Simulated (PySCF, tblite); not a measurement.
# BeH3F3 (+2), an ion with solvent molecules as drawn: NMR shifts, interaction energy, infrared bands, spin-spin couplings and core binding energies, part 3 of 4

tblite 0.8.0 and PySCF 2.14.0. Atoms count from 0, parts from 1.

### Step 9. Spin-spin couplings: B3LYP/pcJ-1

What the job is given:

```
{"job": {"kind": "j", "xc": "B3LYP", "basis": "pcJ-1"}, "charge": 2, "multiplicity": 1, "parts": [{"atoms": "0-0", "charge": 2, "multiplicity": 1}, {"atoms": "1-2", "charge": 0, "multiplicity": 1}, {"atoms": "3-4", "charge": 0, "multiplicity": 1}, {"atoms": "5-6", "charge": 0, "multiplicity": 1}]}
Be   -15.859853   -20.188337   -12.698944
F    -16.150842   -20.810603   -11.556563
H     21.538397    28.481955    16.171898
F     21.925343    27.600786    16.089089
H     22.267984    27.262715    16.926468
F    -15.452546   -19.525124   -14.029900
H    -14.783043   -19.694242   -14.681789
```

Level: B3LYP/pcJ-1 indirect spin-spin coupling, non-relativistic, gas phase.

What it wrote:

```text
coarse grid: 6184 points
cycle   1  E = -315.3290887797  dE =  9.703e-01  |g| = 7.480e-01  |ddm| = 1.814e+00
cycle   2  E = -315.1183759669  dE =  2.107e-01  |g| = 1.415e+00  |ddm| = 9.304e-01
cycle   3  E = -315.4228682537  dE = -3.045e-01  |g| = 1.333e-01  |ddm| = 6.188e-01
cycle   4  E = -315.4248182357  dE = -1.950e-03  |g| = 7.143e-02  |ddm| = 7.142e-02
cycle   5  E = -315.4254459857  dE = -6.277e-04  |g| = 7.483e-03  |ddm| = 2.485e-02
cycle   6  E = -315.4254524000  dE = -6.414e-06  |g| = 1.255e-03  |ddm| = 2.537e-03
final grid: 61960 points
cycle   7  E = -315.4393758386  dE = -2.359e-04  |g| = 5.783e-03  |ddm| = 1.614e-02
cycle   8  E = -315.4393726348  dE =  3.204e-06  |g| = 7.645e-03  |ddm| = 4.660e-03
cycle   9  E = -315.4393802213  dE = -7.587e-06  |g| = 9.269e-04  |ddm| = 2.893e-03
cycle  10  E = -315.4393802902  dE = -6.889e-08  |g| = 5.682e-04  |ddm| = 5.170e-04
cycle  11  E = -315.4393803336  dE = -4.339e-08  |g| = 6.579e-05  |ddm| = 2.289e-04
cycle  12  E = -315.4393803341  dE = -5.504e-10  |g| = 8.250e-06  |ddm| = 2.387e-05
converged SCF energy = -315.4393803341

Indirect spin-spin couplings (Hz)
  i      j    bonds     total        FC       PSO       DSO        SD
  1 F    5 F    2     24.135    -3.441    15.837    -1.169    12.910
  1 F    6 H    3      1.723     0.351     4.146    -2.282    -0.491
  2 H    3 F    1    558.995   477.117    93.191    -0.369   -10.944
  2 H    4 H    2     -1.420    -1.165     9.341    -9.917     0.321
  3 F    4 H    1    559.103   477.201    93.210    -0.370   -10.938
  5 F    6 H    1    725.207   614.539   118.181     0.717    -8.231

== part 2 alone, relaxed ==
coarse grid: 1712 points
cycle   1  E = -100.3928016664  dE = -3.111e-02  |g| = 5.287e-01  |ddm| = 6.930e-01
cycle   2  E = -100.3652523971  dE =  2.755e-02  |g| = 7.305e-01  |ddm| = 5.190e-01
cycle   3  E = -100.4351324029  dE = -6.988e-02  |g| = 2.144e-02  |ddm| = 2.799e-01
cycle   4  E = -100.4351969312  dE = -6.453e-05  |g| = 4.187e-03  |ddm| = 1.050e-02
cycle   5  E = -100.4351989248  dE = -1.994e-06  |g| = 7.836e-05  |ddm| = 1.451e-03
final grid: 16976 points
cycle   6  E = -100.4417514086  dE = -4.268e-05  |g| = 2.751e-03  |ddm| = 5.279e-03
cycle   7  E = -100.4417508611  dE =  5.475e-07  |g| = 3.404e-03  |ddm| = 2.281e-03
cycle   8  E = -100.4417523101  dE = -1.449e-06  |g| = 1.378e-04  |ddm| = 1.278e-03
cycle   9  E = -100.4417523120  dE = -1.947e-09  |g| = 9.842e-06  |ddm| = 4.713e-05
cycle  10  E = -100.4417523120  dE = -1.403e-11  |g| = 1.064e-06  |ddm| = 5.242e-06
converged SCF energy = -100.4417523120

Indirect spin-spin couplings (Hz)
  i      j    bonds     total        FC       PSO       DSO        SD
  0 F    1 H    1    362.284   150.984   218.152     0.319    -7.171
```

Run time: 11 s. Hardware: 1 thread of Arm Neoverse N1, shared host; peak memory 0.51 GiB.

Couplings of 1 Hz or more, nine at most for each number of bonds (isotopes 19F, 1H):

| pair | bonds | J (Hz) | Fermi contact (Hz) |
| --- | --- | --- | --- |
| F5–H6 | 1 | 725.2 | 614.5 |
| F3–H4 | 1 | 559.1 | 477.2 |
| H2–F3 | 1 | 559.0 | 477.1 |
| F1–F5 | 2 | 24.1 | -3.4 |
| H2–H4 | 2 | -1.4 | -1.2 |
| F1–H6 | 3 | 1.7 | 0.4 |

The response was solved for the nuclei of F, H alone, so couplings that need other nuclei can be missing.

(Continued in part 4 of 4.)
